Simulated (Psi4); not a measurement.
# Si4H10 (SMILES [SiH3][SiH]([SiH3])[SiH3]): r2SCAN/6-31G(d) (spherical functions)

What is the vertical singlet–triplet gap of Si4H10 at r2SCAN/6-31G* (spherical functions)? 

The calculation is run with Psi4 1.11.

4 further runs of the same task are left out: 3 that didn't finish, 1 set aside as unsound or not needed. Runs told in other sessions of the task aren't counted.

### Step 1. The molecule

Si4H10 has 14 atoms, charge 0, and is taken as a singlet. As SMILES, `[SiH3][SiH]([SiH3])[SiH3]`. The coordinates come from a PBE0-D4/def2-TZVP relaxation.

Bond lengths: Si1–Si2 2.337 Å, Si2–Si3 2.337 Å, Si2–Si4 2.337 Å, Si1–H5 1.488 Å, Si1–H6 1.488 Å, Si1–H7 1.488 Å, Si2–H8 1.492 Å, Si3–H9 1.488 Å, Si3–H10 1.488 Å, Si3–H11 1.488 Å, Si4–H12 1.488 Å, Si4–H13 1.488 Å, Si4–H14 1.488 Å. Some angles: Si1–Si2–Si3 109.6°, Si1–Si2–Si4 109.6°, Si3–Si2–Si4 109.6°, Si1–Si2–H8 109.3°, Si3–Si2–H8 109.3°, Si4–Si2–H8 109.3°, Si2–Si1–H5 110.8°, Si2–Si1–H6 110.8°, Si2–Si1–H7 109.2°, Si2–Si3–H9 109.2°.

### Step 2. A single-point energy at r2SCAN/6-31G(d) (spherical functions)

Input file input.json:

```json
{
 "schema_name": "qcschema_input",
 "schema_version": 1,
 "molecule": {
  "schema_name": "qcschema_molecule",
  "schema_version": 2,
  "symbols": ["Si", "Si", "Si", "Si", "H", "H", "H", "H", "H", "H", "H", "H", "H", "H"],
  "geometry": [-2.99823947, 0.84994212, -2.77453369, -0.82713312, -0.06296567, 0.96198398, 2.12405216, 3.12020239, 1.77840236, 1.24729483, -3.94181752, 0.56215573, -4.89212299, -1.1488212, -3.34243419, -4.32276741, 3.32227081, -2.58081787, -1.16339099, 0.97859467, -4.90117478, -2.66360677, -0.20250305, 3.09788473, 3.95143622, 3.2546753, -0.35426696, 3.5438223, 2.58221626, 4.14466072, 0.85534674, 5.61624715, 2.03238155, 2.65417703, -4.56841291, 2.91426004, 3.07789143, -3.79485352, -1.56692311, -0.58675996, -6.00475594, 0.02844038],
  "molecular_charge": 0,
  "molecular_multiplicity": 1,
  "fix_symmetry": "c1",
  "fix_com": true,
  "fix_orientation": true
 },
 "driver": "energy",
 "model": {
  "method": "r2scan",
  "basis": "6-31G*"
 },
 "keywords": {
  "puream": true,
  "e_convergence": 1e-09,
  "d_convergence": 1e-08,
  "scf_type": "pk",
  "dft_radial_points": 99,
  "dft_spherical_points": 590
 }
}
```

The run is started by

```console
$ psi4 --qcschema input.json -n 1 --memory 2200MB
```

stdout:

```text
[...]
  Running in c1 symmetry.
[...]
  Nuclear repulsion =  328.836297863408276
[...]
  Multiplicity = 1
[...]
  Nalpha       = 33
  Nbeta        = 33
[...]
    Number of basis functions: 92
[...]
   @RKS iter   1: -1163.66691291009329   -5.28034e-01   3.71553e-03 ADIIS/DIIS
[...]
   @RKS iter  10: -1163.77705387337642   -4.54747e-13   1.46208e-09 DIIS
[...]
    Orbital Energies [Eh]
    ---------------------
    Doubly Occupied:
       1A    -65.816322     2A    -65.816321     3A    -65.816308
       4A    -65.810782     5A     -5.201787     6A     -5.201786
       7A     -5.201771     8A     -5.196194     9A     -3.542938
      10A     -3.542937    11A     -3.542933    12A     -3.542665
      13A     -3.542665    14A     -3.542663    15A     -3.542652
      16A     -3.542651    17A     -3.542651    18A     -3.537158
      19A     -3.537158    20A     -3.537136    21A     -0.555296
      22A     -0.505788    23A     -0.505787    24A     -0.439096
      25A     -0.346775    26A     -0.336093    27A     -0.336082
      28A     -0.326662    29A     -0.326647    30A     -0.323150
      31A     -0.298508    32A     -0.263778    33A     -0.263774
[...]
  @RKS Final Energy: -1163.77705387337642
   => Energetics <=
    Nuclear Repulsion Energy =            328.8362978634082765
    One-Electron Energy =               -2266.8157820770293256
    Two-Electron Energy =                 861.4742370235126145
    DFT Exchange-Correlation Energy =     -87.2718066832679682
    Empirical Dispersion Energy =           0.0000000000000000
    VV10 Nonlocal Energy =                  0.0000000000000000
    Total Energy =                      -1163.7770538733764170
[...]
 Multipole Moments:
 ------------------------------------------------------------------------------------
     Multipole            Electronic (a.u.)      Nuclear  (a.u.)        Total (a.u.)
 ------------------------------------------------------------------------------------
 L = 1.  Multiply by 2.5417464519 to convert [e a0] to [Debye]
 Dipole X            :          5.8792348           -5.9023328           -0.0230980
 Dipole Y            :          0.4485118           -0.4502839           -0.0017721
 Dipole Z            :         -6.8372580            6.8641278            0.0268698
 Magnitude           :                                                    0.0354774
[...]
```

The result, in JSON:

```text
{
 "driver": "energy",
 "model": {
  "method": "r2scan",
  "basis": "6-31G*"
 },
 "success": true,
 "return_result": -1163.7770538733764,
 "properties": {
  "calcinfo_nbasis": 92,
  "calcinfo_nmo": 92,
  "calcinfo_nalpha": 33,
  "calcinfo_nbeta": 33,
  "calcinfo_natom": 14,
  "nuclear_repulsion_energy": 328.8362978634083,
  "return_energy": -1163.7770538733764,
  "scf_one_electron_energy": -2266.8157820770293,
  "scf_two_electron_energy": 861.4742370235126,
  "scf_xc_energy": -87.27180668326797,
  "scf_dipole_moment": [-0.02309804023798101, -0.0017721349163055677, 0.026869839299111575],
  "scf_total_energy": -1163.7770538733764,
  "scf_iterations": 10
 }
}
```

Run time: 40 s. Hardware: 1 thread of Intel Xeon 6975P-C (Granite Rapids), shared host; peak memory 1.4 GiB.

### Step 3. The triplet: energy and gradient at U-r2SCAN/6-31G(d) (spherical functions)

Input file calc.in:

```
memory 2200 MB

molecule molecule1 {
  0 3
  Si
  Si 1 2.337303
  Si 2 2.337298 1 109.62419
  Si 2 2.337299 3 109.62261 1 120.3715
  H 1 1.487766 2 110.7972 3 179.9819
  H 1 1.487761 5 108.76795 2 -122.01748
  H 1 1.487903 6 108.62146 5 118.06051
  H 2 1.492447 3 109.31445 4 119.8178
  H 3 1.487891 2 109.17894 8 -179.98943
  H 3 1.487765 9 108.62252 2 120.92584
  H 3 1.487765 10 108.76803 9 -118.06135
  H 4 1.487763 2 110.79433 8 -60.36219
  H 4 1.487888 12 108.62368 2 119.91371
  H 4 1.487762 12 108.76732 13 118.06037
  symmetry c1
  no_reorient
  no_com
}

set {
  basis 6-31G*
  reference uks
  puream true
  e_convergence 1e-09
  d_convergence 1e-08
  scf_type pk
  dft_radial_points 99
  dft_spherical_points 590
  maxiter 100
}

E, wfn = gradient("r2scan", return_wfn=True)
```

The run is started by

```console
$ psi4 calc.in calc.out -n 1
```

calc.out (excerpt; [...] marks lines left out):

```text
[...]
  Running in c1 symmetry.
[...]
  Nuclear repulsion =  328.836277362525720
[...]
  Multiplicity = 3
[...]
  Nalpha       = 34
  Nbeta        = 32
[...]
    Number of basis functions: 92
[...]
   @UKS iter   1: -1163.44095141417529   -3.02073e-01   3.67508e-03 DIIS/ADIIS
[...]
   @UKS iter  29: -1163.55536425434479   -4.09273e-11   8.17145e-09 DIIS
[...]
   @S^2 Observed:                2.007727692E+00
[...]
  @UKS Final Energy: -1163.55536425434479
   => Energetics <=
    Nuclear Repulsion Energy =            328.8362773625257205
    One-Electron Energy =               -2265.7839017645665081
    Two-Electron Energy =                 860.6272815032436938
    DFT Exchange-Correlation Energy =     -87.2350213555478433
    Empirical Dispersion Energy =           0.0000000000000000
    VV10 Nonlocal Energy =                  0.0000000000000000
    Total Energy =                      -1163.5553642543447950
  UHF NO Occupations:
  HONO-2 :   32  A 1.9983324
  HONO-1 :   33  A 1.0000000
[...]
 Multipole Moments:
[...]
  -Total Gradient:
     Atom            X                  Y                   Z
    ------   -----------------  -----------------  -----------------
       1       -0.016678803260    -0.009474511907     0.060794267946
       2        0.017839472025     0.010243319526    -0.061115982309
       3       -0.001483386630    -0.003480912134     0.005438920806
       4       -0.003776175764     0.000512021043     0.005392210938
       5        0.003703379675    -0.005537597168     0.002781341478
       6       -0.002817834388     0.005973227757     0.002638406309
       7        0.002692868821     0.001508543397    -0.009604419124
       8       -0.004097670280    -0.002371920593     0.007666371847
       9        0.002830289606     0.000054517024    -0.000659803924
      10       -0.000972382321     0.004695734268    -0.006111002593
      11       -0.001611452348     0.000317318199    -0.000260262547
      12        0.003528627090    -0.003219355336    -0.006063812279
[...]
```

Wall time 2.6 min (1 thread of Intel Xeon 6975P-C (Granite Rapids), shared host); peak memory 1.4 GiB.

### Step 4. What came out

At r2SCAN/6-31G* (spherical functions):

| quantity | value |
| --- | --- |
| singlet: total energy | -1163.77705 Eh |
| singlet: dipole moment | 0.09 D |
| singlet: HOMO energy | -7.18 eV |
| singlet: LUMO energy | -0.47 eV |
| singlet: HOMO–LUMO gap | 6.70 eV |
| triplet: total energy | -1163.55536 Eh |
| triplet: dipole moment | 0.23 D |
| triplet: HOMO energy (highest over α and β) | -1.48 eV |
| triplet: ⟨S²⟩ | 2.008 |
| triplet: largest force on an atom | 3.316 eV/Å |
| vertical energy of the triplet above the singlet | 6.032 eV |

In words: At this shape the triplet lies 6.03 eV (582 kJ/mol) above the singlet. 
